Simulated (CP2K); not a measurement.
## InBAs₂: one setting at a time in CP2K

Simulated with CP2K 2026.2. This is a test of settings. The cell was built from a prototype and was relaxed with r2SCAN in plane waves (unnamed code). It may be hypothetical. All runs are without spin polarisation.

It is tetragonal, P-4m2 (No. 115); conventional cell a = 3.758 Å, c = 5.760 Å, 20.33 Å³ an atom. B is surrounded by 4 As at 2.19 Å; As is surrounded by 2 B at 2.19 Å and 2 In at 2.57 Å; In is surrounded by 4 As at 2.57 Å.

The base run uses PBE in the SZV-MOLOPT-SR basis.

```
&GLOBAL
 PROJECT run
 RUN_TYPE ENERGY_FORCE
 PRINT_LEVEL LOW
&END GLOBAL
&FORCE_EVAL
 METHOD QS
 STRESS_TENSOR ANALYTICAL
 &DFT
  BASIS_SET_FILE_NAME BASIS_MOLOPT
  POTENTIAL_FILE_NAME GTH_POTENTIALS
  &QS
   EXTRAPOLATION USE_GUESS
  &END QS
  &MGRID
   CUTOFF 350
   REL_CUTOFF 50
  &END MGRID
  &XC
   &XC_FUNCTIONAL PBE
   &END XC_FUNCTIONAL
  &END XC
  &KPOINTS
   SCHEME MONKHORST-PACK 5 5 5
   SYMMETRY F
   FULL_GRID F
  &END KPOINTS
  &SCF
   ADDED_MOS 10
   EPS_SCF 1e-6
   MAX_SCF 80
   &DIAGONALIZATION
   &END DIAGONALIZATION
   &MIXING
    METHOD BROYDEN_MIXING
    ALPHA 0.3
   &END MIXING
   &SMEAR
    METHOD FERMI_DIRAC
    ELECTRONIC_TEMPERATURE [K] 232
   &END SMEAR
   &PRINT
    &ITERATION_INFO
    &END ITERATION_INFO
   &END PRINT
  &END SCF
  &PRINT
   &BAND_STRUCTURE
    FILE_NAME bands.bs
    ADDED_MOS 6
    &KPOINT_SET
     UNITS B_VECTOR
     SPECIAL_POINT 0.00000000 0.00000000 0.00000000
     NPOINTS 0
    &END KPOINT_SET
    &KPOINT_SET
     UNITS B_VECTOR
     SPECIAL_POINT 0.00000000 0.50000000 0.00000000
     NPOINTS 0
    &END KPOINT_SET
    &KPOINT_SET
     UNITS B_VECTOR
     SPECIAL_POINT 0.50000000 0.50000000 0.00000000
     NPOINTS 0
    &END KPOINT_SET
    &KPOINT_SET
     UNITS B_VECTOR
     SPECIAL_POINT 0.00000000 0.00000000 0.50000000
     NPOINTS 0
    &END KPOINT_SET
    &KPOINT_SET
     UNITS B_VECTOR
     SPECIAL_POINT 0.00000000 0.50000000 0.50000000
     NPOINTS 0
    &END KPOINT_SET
    &KPOINT_SET
     UNITS B_VECTOR
     SPECIAL_POINT 0.50000000 0.50000000 0.50000000
     NPOINTS 0
    &END KPOINT_SET
   &END BAND_STRUCTURE
  &END PRINT
 &END DFT
 &SUBSYS
  &CELL
   A 3.75787260 0.00000000 0.00000000
   B 0.00000000 3.75787260 0.00000000
   C 0.00000000 -0.00000000 5.75973665
  &END CELL
  &COORD
   SCALED
   B -0.00000000 0.00000000 0.00000000
   As 0.00000000 0.50000000 0.19437763
   In 0.50000000 0.50000000 0.50000000
   As 0.50000000 0.00000000 0.80562237
  &END COORD
  &KIND B
   BASIS_SET SZV-MOLOPT-SR-GTH
   POTENTIAL GTH-PBE
  &END KIND
  &KIND As
   BASIS_SET SZV-MOLOPT-SR-GTH
   POTENTIAL GTH-PBE
  &END KIND
  &KIND In
   BASIS_SET SZV-MOLOPT-SR-GTH
   POTENTIAL GTH-PBE
  &END KIND
 &END SUBSYS
 &PRINT
  &STRESS_TENSOR
  &END STRESS_TENSOR
  &FORCES
  &END FORCES
 &END PRINT
&END FORCE_EVAL
```

Command: `cp2k.psmp -i run.inp`. It took 6.9 s on 2 threads of Arm Neoverse N1, with other jobs on the host, peak memory 0.23 GiB.

It converged with a gap of 0.68 eV and a pressure of 6.38 GPa (positive in compression). Pressures on CP2K's grid carry noise of some tenths of a GPa.

Each further run moved one setting: ELECTRONIC_TEMPERATURE (smearing temperature in K); CUTOFF (density grid cutoff in Ry); EPS_SCF (SCF threshold); REL_CUTOFF (grid cutoff relative to the Gaussians, in Ry); KPOINTS (Monkhorst-Pack mesh); CHARGE (charge of the cell). Changes are from the base run, which isn't itself converged in every setting; energies of another Hamiltonian, functional, basis or charge aren't compared, and those at a high electronic temperature are mostly its entropy term. CP2K's gap is over the listed points.

```tsv
setting	how it ended	gap change (eV)	energy change (meV/atom)	pressure change (GPa)	time (s)
ELECTRONIC_TEMPERATURE = 50	converged	0.00	0.0	0.00	6.8
CUTOFF = 280	converged	0.00	0.1	-0.02	6.4
EPS_SCF = 1e-4	converged	0.00	0.0	0.00	4.6
REL_CUTOFF = 80	converged	0.00	0.0	0.00	8
KPOINTS = 3x3x3	converged	-0.01	81.8	0.19	5.2
CHARGE = 1 (poor on purpose)	converged	–	–	–	6.4
```

ELECTRONIC_TEMPERATURE = 50 changes nothing that matters here. CUTOFF = 280 changes nothing that matters here. EPS_SCF = 1e-4 changes nothing that matters here. REL_CUTOFF = 80 changes nothing that matters here.

No spin-orbit coupling is included; it can move band edges with weight on the heavy atoms by tenths of an eV.
